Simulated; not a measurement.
# TaN: levels of theory, part 2 of 4

The task, for TaN: compare levels of theory.

DFT PBE, scalar-relativistic, plane waves, PAW, and further levels as typed in the inputs. The steps go on from the part before.

## 3. Relaxing cell and atoms: LDA

input.yaml reads:

```yaml
crystal:
  lattice:
    - [0.0, 2.2, 2.2]
    - [2.2, 0.0, 2.2]
    - [2.2, 2.2, 0.0]
  atoms:
    - { symbol: Ta, position: [0.0, 0.0, 0.0] }
    - { symbol: "N", position: [0.5, 0.5, 0.5] }
scf:
  occupations: { method: gaussian, width: 0.1 }
output:
  forces: true
  stress: true
  eigenvalues: true
hamiltonian:
  xc: lda
kpoints:
  mp_grid: { grid: [16, 16, 16] }
relax:
  f_tol: 0.005
  max_steps: 60
  cell: { stress_tol: 0.02 }
```

Started as:

```console
$ dft run input.yaml --threads 2 --pin off --max-ram 14336MiB --backend cpu --events-out ev --progress --plain --runs-dir out
```

Standard output:

```text
Warning: RAYON_NUM_THREADS=2 ignored (pool sized by the plan → 2); use --threads N
Engine: dft, x86_64-unknown-linux-gnu
Pseudopotentials: kind: paw
Pseudopotential: Ta, paw, valence charge 13, recommended cutoff 420 eV (normal), Ta.paw
Pseudopotential: N, paw, valence charge 5, recommended cutoff 420 eV (normal), N.paw
Functional definition: SPW92
  exchange = slater_x
  correlation = pw_c
Crystal: 2 atoms, lattice volume = 21.296 Å³
Basis set: ecut = 420 eV, 411 PW (Γ)
Bands: 13, of which v1, the nominal top of the filled ones, is band 9 counted from 1 (8 counted from 0)
Symmetry: 48 space group operations
Space group: Fm-3m (ITA 225), of the structure as read, at distance tolerance 2.8e-5 Å
k-points: 145 of 4096
Non-local potential: Ta, projectors of the file, l = 0: 3, l = 1: 2, l = 2: 2, l = 3: 1
Non-local potential: N, projectors of the file, l = 0: 2, l = 1: 2, l = 2: 1
PAW form: soft (Blöchl's): semilocal exchange-correlation on the pseudo side does not see the compensation charge
PAW frozen core: Ta, regenerated for the run's functional, and the local potential with it (the file was generated under x = pbe(κ = 0.804, μ = 0.2195149727645171), c = pbe(β = 0.06672455060314922))
PAW frozen core: N, regenerated for the run's functional, and the local potential with it (the file was generated under x = pbe(κ = 0.804, μ = 0.2195149727645171), c = pbe(β = 0.06672455060314922))
PAW one-centre angular grid: Ta, 590 points (default); XC on 64 Gauss nodes
PAW one-centre angular grid: N, 110 points (default); XC on 64 Gauss nodes
Initial density: superposition of atomic densities (neutral atoms: chi_scale 0, normalization atom), corrected by the library's trained network
Initial wavefunctions: pseudopotential atomic-orbital guess
Functional: x = slater, c = lda
SCF iter   1: F=—  HF=-10058.683765 eV  |F-HF|=—  |Δ(HF+E_count)|=         —  Δρ=1.18e-2  dr2=3.40e-2  ethr=1.77e-3  ⟨swp⟩=5.5  Hψ=22377  notcnv=0  defer=83
automatic band count: the SCF goes on with 17 bands, as 13 were too few: the levels above may hold too much charge
preconditioner: auto → none  [metal: Δε(μ)=0.005 eV  Ē_g=15.402 eV  σ=0.100 eV  W_gap=0.03  n_scr=8 (ndim 8)  ℏωp=25.4 eV  f_vac=0.000  D(μ)=1.14/eV (n_scr^D=14)  sad-step TF]
SCF iter   2: F=—  HF=-10058.679826 eV  |F-HF|=—  |Δ(HF+E_count)|=   3.94e-3  Δρ=8.40e-3  dr2=1.83e-2  ethr=1.89e-4  ⟨swp⟩=1.0  Hψ=3625  notcnv=0  defer=84
SCF iter   3: F=—  HF=-10058.675603 eV  |F-HF|=—  |Δ(HF+E_count)|=   4.22e-3  Δρ=1.46e-3  dr2=5.09e-4  ethr=1.02e-4  ⟨swp⟩=1.4  Hψ=2253  notcnv=0  defer=84
SCF iter   4: F=—  HF=-10058.675409 eV  |F-HF|=—  |Δ(HF+E_count)|=   1.94e-4  Δρ=1.88e-4  dr2=7.12e-6  ethr=2.83e-6  ⟨swp⟩=1.7  Hψ=2376  notcnv=0  defer=86
SCF iter   5: F=—  HF=-10058.675406 eV  |F-HF|=—  |Δ(HF+E_count)|=   2.69e-6  Δρ=2.93e-5  dr2=1.79e-7  ethr=3.96e-8  ⟨swp⟩=2.6  Hψ=3125  notcnv=0  defer=86
SCF iter   6: F=-10058.675406 eV  HF=-10058.675406 eV  |F-HF|=3.13e-10  |Δ(HF+E_count)|=   4.00e-8  Δρ=2.97e-6  dr2=9.41e-10  ethr=5.56e-10  ⟨swp⟩=8.0  Hψ=10910  notcnv=0
SCF 1 converged in 6 iterations: F = -10058.675406 eV  dr2 = 9.41e-10
relax step   1: F+E_penalty+E_count = -10058.67540613 eV  Δ(F+E_penalty+E_count) = +0.000e0 eV  max|allowed force component| = 3.971e-29 eV/Å  Δτ_max = 0.0000 Å  P = -12.282 GPa  Ω = 21.296 Å³  (6 SCF iters, dr2 threshold 1.00e-7 eV, accepted)
Crystal: 2 atoms, lattice volume = 20.236 Å³
Bands: 17, of which v1, the nominal top of the filled ones, is band 9 counted from 1 (8 counted from 0)
Initial density: handed on by an earlier stage of this run
Initial wavefunctions: those handed on with the density
iter 1 solved again at ethr=8.80e-5 eV; its pass at ethr=3.10e-3 eV (dr2=1.58e-2 eV) is discarded
SCF iter   1: F=—  HF=-10058.706109 eV  |F-HF|=—  |Δ(HF+E_count)|=         —  Δρ=9.24e-3  dr2=1.65e-2  ethr=8.80e-5  ⟨swp⟩=1.6  Hψ=14854  notcnv=0
preconditioner: auto → none  [metal: Δε(μ)=0.012 eV  Ē_g=16.147 eV  σ=0.100 eV  W_gap=0.07  n_scr=8 (ndim 8)  ℏωp=26.1 eV  f_vac=0.000  D(μ)=1.09/eV (n_scr^D=14)]
SCF iter   2: F=—  HF=-10058.702590 eV  |F-HF|=—  |Δ(HF+E_count)|=   3.52e-3  Δρ=3.36e-3  dr2=2.57e-3  ethr=8.80e-5  ⟨swp⟩=1.0  Hψ=2474  notcnv=0
SCF iter   3: F=—  HF=-10058.702007 eV  |F-HF|=—  |Δ(HF+E_count)|=   5.83e-4  Δρ=4.37e-4  dr2=3.69e-5  ethr=1.43e-5  ⟨swp⟩=1.1  Hψ=2498  notcnv=0
SCF iter   4: F=—  HF=-10058.702000 eV  |F-HF|=—  |Δ(HF+E_count)|=   6.30e-6  Δρ=5.25e-5  dr2=3.83e-7  ethr=2.05e-7  ⟨swp⟩=1.2  Hψ=2595  notcnv=0
iter 5 did not close the SCF: its close was put off for the readings that it lacked (scf_convergence_deferred on its scf_iter line)
SCF iter   5: F=-10058.702000 eV  HF=-10058.702000 eV  |F-HF|=4.78e-9  |Δ(HF+E_count)|=   1.24e-8  Δρ=8.92e-6  dr2=1.01e-8  ethr=2.13e-9  ⟨swp⟩=2.2  Hψ=3217  notcnv=0
SCF iter   6: F=-10058.702000 eV  HF=-10058.702000 eV  |F-HF|=2.06e-10  |Δ(HF+E_count)|=  6.33e-10  Δρ=1.32e-6  dr2=2.44e-10  ethr=5.62e-11  ⟨swp⟩=1.7  Hψ=6612  notcnv=0
SCF 2 converged in 6 iterations: F = -10058.702000 eV  dr2 = 2.44e-10
relax step   2: F+E_penalty+E_count = -10058.70200029 eV  Δ(F+E_penalty+E_count) = -2.659e-2 eV  max|allowed force component| = 3.780e-30 eV/Å  Δτ_max = 0.0000 Å  P = +6.385 GPa  Ω = 20.236 Å³  energy of the carried Pulay correction = +4.278e-3 eV  (6 SCF iters, dr2 threshold 2.00e-7 eV, accepted)
Crystal: 2 atoms, lattice volume = 20.586 Å³
iter 1 solved again at ethr=1.24e-5 eV; its pass at ethr=3.10e-3 eV (dr2=2.23e-3 eV) is discarded
SCF iter   1: F=—  HF=-10058.707573 eV  |F-HF|=—  |Δ(HF+E_count)|=         —  Δρ=3.27e-3  dr2=2.13e-3  ethr=1.24e-5  ⟨swp⟩=2.3  Hψ=13959  notcnv=0
preconditioner: auto → none  [metal: Δε(μ)=0.018 eV  Ē_g=15.881 eV  σ=0.100 eV  W_gap=0.10  n_scr=8 (ndim 8)  ℏωp=25.9 eV  f_vac=0.000  D(μ)=1.10/eV (n_scr^D=14)]
SCF iter   2: F=—  HF=-10058.707129 eV  |F-HF|=—  |Δ(HF+E_count)|=   4.44e-4  Δρ=1.15e-3  dr2=3.18e-4  ethr=1.18e-5  ⟨swp⟩=1.0  Hψ=2483  notcnv=0
SCF iter   3: F=—  HF=-10058.707046 eV  |F-HF|=—  |Δ(HF+E_count)|=   8.29e-5  Δρ=1.99e-4  dr2=8.80e-6  ethr=1.77e-6  ⟨swp⟩=1.0  Hψ=2481  notcnv=0
SCF iter   4: F=—  HF=-10058.707045 eV  |F-HF|=—  |Δ(HF+E_count)|=   1.43e-6  Δρ=3.00e-5  dr2=1.30e-7  ethr=4.89e-8  ⟨swp⟩=1.8  Hψ=2773  notcnv=0
iter 5 did not close the SCF: its close was put off for the readings that it lacked (scf_convergence_deferred on its scf_iter line)
SCF iter   5: F=-10058.707045 eV  HF=-10058.707045 eV  |F-HF|=1.90e-9  |Δ(HF+E_count)|=   6.09e-8  Δρ=6.19e-6  dr2=4.64e-9  ethr=7.24e-10  ⟨swp⟩=2.1  Hψ=3597  notcnv=0
SCF iter   6: F=-10058.707045 eV  HF=-10058.707045 eV  |F-HF|=2.06e-10  |Δ(HF+E_count)|=  4.55e-11  Δρ=1.38e-6  dr2=2.55e-10  ethr=2.58e-11  ⟨swp⟩=1.5  Hψ=6456  notcnv=0
SCF 3 converged in 6 iterations: F = -10058.707045 eV  dr2 = 2.55e-10
relax step   3: F+E_penalty+E_count = -10058.70704469 eV  Δ(F+E_penalty+E_count) = -5.044e-3 eV  max|allowed force component| = 6.048e-30 eV/Å  Δτ_max = 0.0000 Å  P = -0.358 GPa  Ω = 20.586 Å³  energy of the carried Pulay correction = +2.840e-3 eV  (6 SCF iters, dr2 threshold 2.00e-7 eV, accepted)
Crystal: 2 atoms, lattice volume = 20.567 Å³
iter 1 solved again at ethr=3.33e-8 eV; its pass at ethr=3.10e-3 eV (dr2=6.00e-6 eV) is discarded
SCF iter   1: F=—  HF=-10058.707145 eV  |F-HF|=—  |Δ(HF+E_count)|=         —  Δρ=1.70e-4  dr2=5.78e-6  ethr=3.33e-8  ⟨swp⟩=2.4  Hψ=13069  notcnv=0
preconditioner: auto → none  [metal: Δε(μ)=0.020 eV  Ē_g=15.907 eV  σ=0.100 eV  W_gap=0.11  n_scr=8 (ndim 8)  ℏωp=25.9 eV  f_vac=0.000  D(μ)=1.10/eV (n_scr^D=14)]
SCF iter   2: F=—  HF=-10058.707144 eV  |F-HF|=—  |Δ(HF+E_count)|=   1.20e-6  Δρ=5.99e-5  dr2=8.59e-7  ethr=3.21e-8  ⟨swp⟩=1.0  Hψ=2483  notcnv=0
iter 3 did not close the SCF: its close was put off for the readings that it lacked (scf_convergence_deferred on its scf_iter line)
SCF iter   3: F=-10058.707144 eV  HF=-10058.707144 eV  |F-HF|=1.90e-8  |Δ(HF+E_count)|=   2.22e-7  Δρ=1.05e-5  dr2=2.43e-8  ethr=4.77e-9  ⟨swp⟩=1.0  Hψ=2481  notcnv=0
iter 4 did not close the SCF: its close was put off for the readings that it lacked (scf_convergence_deferred on its scf_iter line)
SCF iter   4: F=-10058.707144 eV  HF=-10058.707144 eV  |F-HF|=2.11e-10  |Δ(HF+E_count)|=   6.40e-9  Δρ=1.58e-6  dr2=3.56e-10  ethr=1.35e-10  ⟨swp⟩=1.9  Hψ=2780  notcnv=0
iter 5 did not close the SCF: its close was put off for the readings that it lacked (scf_convergence_deferred on its scf_iter line)
SCF iter   5: F=-10058.707144 eV  HF=-10058.707144 eV  |F-HF|=3.64e-12  |Δ(HF+E_count)|=  2.16e-10  Δρ=3.30e-7  dr2=1.33e-11  ethr=1.98e-12  ⟨swp⟩=2.1  Hψ=3611  notcnv=0
SCF iter   6: F=-10058.707144 eV  HF=-10058.707144 eV  |F-HF|=1.09e-11  |Δ(HF+E_count)|=  5.46e-12  Δρ=6.99e-8  dr2=6.72e-13  ethr=1.00e-12  ⟨swp⟩=1.0  Hψ=5510  notcnv=0
SCF 4 converged in 6 iterations: F = -10058.707144 eV  dr2 = 6.72e-13
relax step   4: F+E_penalty+E_count = -10058.70714353 eV  Δ(F+E_penalty+E_count) = -9.884e-5 eV  max|allowed force component| = 2.564e-30 eV/Å  Δτ_max = 0.0000 Å  P = -0.010 GPa  Ω = 20.567 Å³  energy of the carried Pulay correction = +2.917e-3 eV  (6 SCF iters, dr2 threshold 2.00e-7 eV, accepted)
Initial wavefunctions: pseudopotential atomic-orbital guess (no wavefunctions were taken with the density)
iter 1 solved again at ethr=2.90e-8 eV; its pass at ethr=3.10e-3 eV (dr2=5.22e-6 eV) is discarded
SCF iter   1: F=—  HF=-10058.704699 eV  |F-HF|=—  |Δ(HF+E_count)|=         —  Δρ=2.19e-4  dr2=1.64e-6  ethr=2.90e-8  ⟨swp⟩=3.3  Hψ=18974  notcnv=0
preconditioner: auto → none  [metal: Δε(μ)=0.020 eV  Ē_g=15.906 eV  σ=0.100 eV  W_gap=0.11  n_scr=8 (ndim 8)  ℏωp=25.9 eV  f_vac=0.000  D(μ)=1.10/eV (n_scr^D=14)]
SCF iter   2: F=—  HF=-10058.704699 eV  |F-HF|=—  |Δ(HF+E_count)|=   1.28e-7  Δρ=1.02e-4  dr2=2.66e-7  ethr=9.08e-9  ⟨swp⟩=2.1  Hψ=3143  notcnv=0
SCF iter   3: F=—  HF=-10058.704699 eV  |F-HF|=—  |Δ(HF+E_count)|=   1.04e-7  Δρ=9.81e-6  dr2=3.31e-9  ethr=1.48e-9  ⟨swp⟩=2.0  Hψ=3040  notcnv=0
SCF iter   4: F=—  HF=-10058.704699 eV  |F-HF|=—  |Δ(HF+E_count)|=   1.97e-9  Δρ=4.43e-7  dr2=1.71e-11  ethr=1.84e-11  ⟨swp⟩=1.4  Hψ=2657  notcnv=0
iter 5 did not close the SCF: its close was put off for the readings that it lacked (scf_convergence_deferred on its scf_iter line)
SCF iter   5: F=-10058.704699 eV  HF=-10058.704699 eV  |F-HF|=3.64e-12  |Δ(HF+E_count)|=  7.28e-12  Δρ=7.47e-8  dr2=3.51e-13  ethr=1.00e-12  ⟨swp⟩=1.1  Hψ=2520  notcnv=0
iter 6 did not close the SCF: its close was put off for the readings that it lacked (scf_convergence_deferred on its scf_iter line)
SCF iter   6: F=-10058.704699 eV  HF=-10058.704699 eV  |F-HF|=7.28e-12  |Δ(HF+E_count)|=  3.64e-12  Δρ=9.97e-9  dr2=2.04e-14  ethr=1.00e-12  ⟨swp⟩=1.0  Hψ=2465  notcnv=0
iter 7 did not close the SCF: its close was put off for the readings that it lacked (scf_convergence_deferred on its scf_iter line)
SCF iter   7: F=-10058.704699 eV  HF=-10058.704699 eV  |F-HF|=7.28e-12  |Δ(HF+E_count)|=  7.28e-12  Δρ=1.38e-9  dr2=2.12e-16  ethr=1.00e-12  ⟨swp⟩=1.0  Hψ=2465  notcnv=0
iter 8 did not close the SCF: its close was put off for the readings that it lacked (scf_convergence_deferred on its scf_iter line)
SCF iter   8: F=-10058.704699 eV  HF=-10058.704699 eV  |F-HF|=3.64e-12  |Δ(HF+E_count)|=  1.82e-12  Δρ=3.21e-10  dr2=2.14e-17  ethr=1.00e-12  ⟨swp⟩=1.0  Hψ=2465  notcnv=0
SCF iter   9: F=-10058.704699 eV  HF=-10058.704699 eV  |F-HF|=7.28e-12  |Δ(HF+E_count)|=  1.82e-12  Δρ=2.07e-11  dr2=3.11e-20  ethr=1.00e-12  ⟨swp⟩=1.8  Hψ=5720  notcnv=0
SCF 5 converged in 9 iterations: F = -10058.704699 eV  dr2 = 3.11e-20
relax step   5: F+E_penalty+E_count = -10058.70469910 eV  Δ(F+E_penalty+E_count) = +2.444e-3 eV  max|allowed force component| = 4.207e-30 eV/Å  Δτ_max = 0.0000 Å  P = -0.199 GPa  Ω = 20.567 Å³  stress off target by 1.99e-1 GPa  SCF on the basis re-selected at this cell (its energy is not comparable with the rows above)  (9 SCF iters)
basis re-selected at this cell: Δ(F+E_penalty+E_count) = +2.444e-3 eV, ΔP = -0.189 GPa vs the last step (what re-selecting the basis moved, of the pressure what is left beyond the Pulay correction that the steps carried, after the strain that the cell walked since its last selection, with what the two solves' SCF thresholds leave and, on support functions, any second-order correction that the steps lacked; it is no measure of the basis error at this ecutwfc). This SCF's stress stands 1.99e-1 GPa from its target on what of the cell is left free (relax.cell.stress_tol is 2.00e-2 GPa) and its largest allowed force component is 4.21e-30 eV/Å (relax.f_tol is 5.00e-3 eV/Å): not within both, so this SCF does not close the relaxation
Crystal: 2 atoms, lattice volume = 20.557 Å³
iter 1 solved again at ethr=1.10e-8 eV; its pass at ethr=3.10e-3 eV (dr2=1.98e-6 eV) is discarded
SCF iter   1: F=—  HF=-10058.704750 eV  |F-HF|=—  |Δ(HF+E_count)|=         —  Δρ=9.82e-5  dr2=1.91e-6  ethr=1.10e-8  ⟨swp⟩=2.5  Hψ=13069  notcnv=0
preconditioner: auto → none  [metal: Δε(μ)=0.021 eV  Ē_g=15.914 eV  σ=0.100 eV  W_gap=0.12  n_scr=8 (ndim 8)  ℏωp=25.9 eV  f_vac=0.000  D(μ)=1.10/eV (n_scr^D=14)]
SCF iter   2: F=—  HF=-10058.704749 eV  |F-HF|=—  |Δ(HF+E_count)|=   3.99e-7  Δρ=3.45e-5  dr2=2.83e-7  ethr=1.06e-8  ⟨swp⟩=1.0  Hψ=2486  notcnv=0
iter 3 did not close the SCF: its close was put off for the readings that it lacked (scf_convergence_deferred on its scf_iter line)
SCF iter   3: F=-10058.704749 eV  HF=-10058.704749 eV  |F-HF|=6.30e-9  |Δ(HF+E_count)|=   7.35e-8  Δρ=6.03e-6  dr2=8.05e-9  ethr=1.57e-9  ⟨swp⟩=1.0  Hψ=2484  notcnv=0
iter 4 did not close the SCF: its close was put off for the readings that it lacked (scf_convergence_deferred on its scf_iter line)
SCF iter   4: F=-10058.704749 eV  HF=-10058.704749 eV  |F-HF|=7.09e-11  |Δ(HF+E_count)|=   2.15e-9  Δρ=9.14e-7  dr2=1.20e-10  ethr=4.47e-11  ⟨swp⟩=1.9  Hψ=2796  notcnv=0
iter 5 did not close the SCF: its close was put off for the readings that it lacked (scf_convergence_deferred on its scf_iter line)
SCF iter   5: F=-10058.704749 eV  HF=-10058.704749 eV  |F-HF|=1.82e-12  |Δ(HF+E_count)|=  6.00e-11  Δρ=1.91e-7  dr2=4.47e-12  ethr=1.00e-12  ⟨swp⟩=2.2  Hψ=3508  notcnv=0
SCF iter   6: F=-10058.704749 eV  HF=-10058.704749 eV  |F-HF|=0.00e0  |Δ(HF+E_count)|=  1.82e-12  Δρ=4.02e-8  dr2=2.21e-13  ethr=1.00e-12  ⟨swp⟩=1.0  Hψ=5510  notcnv=0
SCF 6 converged in 6 iterations: F = -10058.704749 eV  dr2 = 2.21e-13
relax step   6: F+E_penalty+E_count = -10058.70474930 eV  Δ(F+E_penalty+E_count) = -5.020e-5 eV  max|allowed force component| = 3.911e-30 eV/Å  Δτ_max = 0.0000 Å  P = -0.000 GPa  Ω = 20.557 Å³  energy of the carried Pulay correction = +4.350e-5 eV  (6 SCF iters, dr2 threshold 9.88e-8 eV, accepted)
iter 1 solved again at ethr=1.78e-8 eV; its pass at ethr=3.10e-3 eV (dr2=3.21e-6 eV) is discarded
SCF iter   1: F=—  HF=-10058.704735 eV  |F-HF|=—  |Δ(HF+E_count)|=         —  Δρ=1.46e-6  dr2=7.96e-11  ethr=1.78e-8  ⟨swp⟩=3.1  Hψ=19113  notcnv=0
eigensolver tolerance schedule: the retry pair's looser diagonalisation over-reported the residual by 40291.04 of it (diagonalisation noise at 0.30 of the residual, at the tolerance the schedule requests for it); recorded, not acted on — ethr = c·dr2/N_el stays at c = 1.0e-1
preconditioner: auto → none  [metal: Δε(μ)=0.020 eV  Ē_g=15.913 eV  σ=0.100 eV  W_gap=0.11  n_scr=8 (ndim 8)  ℏωp=25.9 eV  f_vac=0.000  D(μ)=1.10/eV (n_scr^D=14)]
SCF iter   2: F=—  HF=-10058.704734 eV  |F-HF|=—  |Δ(HF+E_count)|=   1.55e-6  Δρ=6.99e-7  dr2=1.77e-11  ethr=1.00e-12  ⟨swp⟩=2.6  Hψ=4044  notcnv=0
iter 3 did not close the SCF: its close was put off for the readings that it lacked (scf_convergence_deferred on its scf_iter line)
SCF iter   3: F=-10058.704734 eV  HF=-10058.704734 eV  |F-HF|=3.64e-12  |Δ(HF+E_count)|=  7.28e-12  Δρ=1.19e-7  dr2=1.33e-12  ethr=1.00e-12  ⟨swp⟩=1.0  Hψ=2465  notcnv=0
iter 4 did not close the SCF: its close was put off for the readings that it lacked (scf_convergence_deferred on its scf_iter line)
SCF iter   4: F=-10058.704734 eV  HF=-10058.704734 eV  |F-HF|=7.28e-12  |Δ(HF+E_count)|=    0.00e0  Δρ=4.47e-8  dr2=1.41e-13  ethr=1.00e-12  ⟨swp⟩=1.0  Hψ=2465  notcnv=0
iter 5 did not close the SCF: its close was put off for the readings that it lacked (scf_convergence_deferred on its scf_iter line)
SCF iter   5: F=-10058.704734 eV  HF=-10058.704734 eV  |F-HF|=0.00e0  |Δ(HF+E_count)|=  5.46e-12  Δρ=2.69e-9  dr2=7.18e-16  ethr=1.00e-12  ⟨swp⟩=1.0  Hψ=2465  notcnv=0
iter 6 did not close the SCF: its close was put off for the readings that it lacked (scf_convergence_deferred on its scf_iter line)
SCF iter   6: F=-10058.704734 eV  HF=-10058.704734 eV  |F-HF|=1.82e-12  |Δ(HF+E_count)|=  1.82e-12  Δρ=1.02e-9  dr2=6.62e-17  ethr=1.00e-12  ⟨swp⟩=1.0  Hψ=2465  notcnv=0
SCF iter   7: F=-10058.704734 eV  HF=-10058.704734 eV  |F-HF|=5.46e-12  |Δ(HF+E_count)|=    0.00e0  Δρ=2.66e-10  dr2=5.34e-18  ethr=1.00e-12  ⟨swp⟩=1.5  Hψ=5637  notcnv=0
SCF 7 converged in 7 iterations: F = -10058.704734 eV  dr2 = 5.34e-18
relax step   7: F+E_penalty+E_count = -10058.70473383 eV  Δ(F+E_penalty+E_count) = +1.547e-5 eV  max|allowed force component| = 5.752e-30 eV/Å  Δτ_max = 0.0000 Å  P = -0.002 GPa  Ω = 20.557 Å³  stress off target by 1.55e-3 GPa  SCF on the basis re-selected at this cell (its energy is not comparable with the rows above)  (7 SCF iters)
basis re-selected at this cell: Δ(F+E_penalty+E_count) = +1.547e-5 eV, ΔP = -0.001 GPa vs the last step (what re-selecting the basis moved, of the pressure what is left beyond the Pulay correction that the steps carried, after the strain that the cell walked since its last selection, with what the two solves' SCF thresholds leave and, on support functions, any second-order correction that the steps lacked; it is no measure of the basis error at this ecutwfc). This SCF's stress stands 1.55e-3 GPa from its target on what of the cell is left free (relax.cell.stress_tol is 2.00e-2 GPa) and its largest allowed force component is 5.75e-30 eV/Å (relax.f_tol is 5.00e-3 eV/Å): within both
SCF converged after 7 iterations
Free energy (F): -10058.704734 eV
Harris-Foulkes:  -10058.704734 eV  (|F-HF|=5.46e-12)
Internal energy: -10058.699223 eV  (E = F + TS)
E sigma→0 (E₀):  -10058.701978 eV
Entropy (-TS):   -0.005511 eV (-2.755 meV/atom)
Fermi energy:    22.107348 eV
--- Per-component energies (eV) ---
  E_band       = -36.891225
  E_kinetic    = 503.363672
  E_local      = -566.925360  (includes V_loc(G=0)·N_el)
  E_nonlocal   = 67.543995
  E_hartree    = 190.779162
  E_xc         = -278.699654
  E_vxc        = -283.158384  (∫ρ·V_xc dr)
  E_paw        = -8267.848453  (= ΣΔE_a)
  E_vpaw       = -139.273788  (= ΣTr[D̂ρ^β])
  E_aug_tail   = 0.000317  (compensation charges beyond the density's cutoff)
  E_ewald      = -1707.251849
  E_core_change = 0.338947  (= ΣΔE_core)
  E_smearing   = -0.005511  (= −TS)
  E_closure    = 0.000000  (closes the sum)
  Σ components = -10058.704734   (vs F -10058.704734, Δ=0.00e0)
--- Forces (eV/Å), atoms counted from 1 ---
  atom   1  Ta    -0.00000000     0.00000000     0.00000000
  atom   2  N      0.00000000     0.00000000    -0.00000000
  max |Σ_I F_I| component: 8.48e-30 eV/Å
--- Stress (GPa, compression-positive) ---
       -0.001551      -0.000000      -0.000000
       -0.000000      -0.001551      -0.000000
       -0.000000       0.000000      -0.001551
  P = ⅓ Tr σ = -0.0016 GPa (-0.016 kbar)
--- Band table (eV; the first three rows and the last of 145) ---
  k-point 0: bands = ["-47.2420", "-13.4747", "-13.4747", "-13.4747", "3.2221", "18.2439", "18.2439", "18.2439", "19.9005", "19.9005", "19.9005", "22.1412", "22.1412", "24.0806", "31.3911", "46.9955", "46.9955"]
  k-point 1: bands = ["-47.2395", "-13.5152", "-13.4782", "-13.4782", "3.3245", "17.7217", "17.8794", "17.8794", "20.0668", "20.0668", "20.1493", "22.5568", "22.5568", "24.3589", "31.6946", "45.3479", "46.1757"]
  k-point 2: bands = ["-47.2322", "-13.6289", "-13.4883", "-13.4883", "3.6203", "16.6704", "17.1346", "17.1346", "20.4498", "20.4498", "20.5184", "23.5593", "23.5593", "25.0759", "32.5397", "43.0283", "44.4476"]
  k-point 144: bands = ["-47.1526", "-14.0561", "-14.0561", "-13.8288", "5.2385", "14.4688", "15.2557", "15.2557", "21.9223", "21.9223", "25.8675", "26.5086", "26.8463", "32.4044", "34.4077", "34.4077", "37.8478"]
--- Relaxed structure (5 steps of the walk, 5 accepted, 2 SCFs on fresh bases) ---
  F+E_penalty+E_count = -10058.70473383 eV   max|allowed force component| = 5.752e-30 eV/Å   (the final SCF, on the basis selected at the relaxed cell)
  cell:  # Å, volume = 20.5566 Å³
    - [3.0958365859241406e-33, 2.174237664751905, 2.174237664751905]
    - [2.174237664751905, 2.411544044943866e-33, 2.174237664751905]
    - [2.174237664751905, 2.174237664751905, 8.960689410974978e-34]
  atoms:
    - { symbol: Ta, position: [1.1088687558593283e-33, -1.3423148097244479e-33, -7.5869967506165275e-34] }
    - { symbol: N, position: [0.5, 0.5, 0.5] }
```

Wall time 11 s (2 threads of Intel Xeon Platinum 8375C at 2.90GHz (Ice Lake), shared host); peak memory 0.45 GiB.

Relaxation path:

```csv
step,E - E(step 1) (eV/cell),largest force component (eV/Å),pressure (GPa),volume (Å³)
1,0.0000,0.0000,-12.28,21.30
2,-0.0266,0.0000,6.39,20.24
3,-0.0316,0.0000,-0.36,20.59
4,-0.0317,0.0000,-0.01,20.57
5,-0.0293,0.0000,-0.20,20.57
6,-0.0293,0.0000,0.00,20.56
7,-0.0293,0.0000,0.00,20.56
```

Step 1 is the start. Steps 5, 7 each repeat the geometry before them on a plane-wave basis chosen anew, so the energy can jump there without any move.

Lengths and angles in the start's conventional setting:

|  | before | after | change |
| --- | --- | --- | --- |
| a (Å) | 4.400 | 4.348 | -1.2 % |
| b (Å) | 4.400 | 4.348 | -1.2 % |
| c (Å) | 4.400 | 4.348 | -1.2 % |
| volume (Å³/atom) | 10.65 | 10.28 | -3.5 % |
| shortest distance (Å) | 2.200 | 2.174 | -1.2 % |
| space group (0.01 Å) | Fm-3m | Fm-3m | same |

The run keeps the 48 symmetry operations of the start, so it could not have lowered the symmetry.

[end of part 2 of 4]
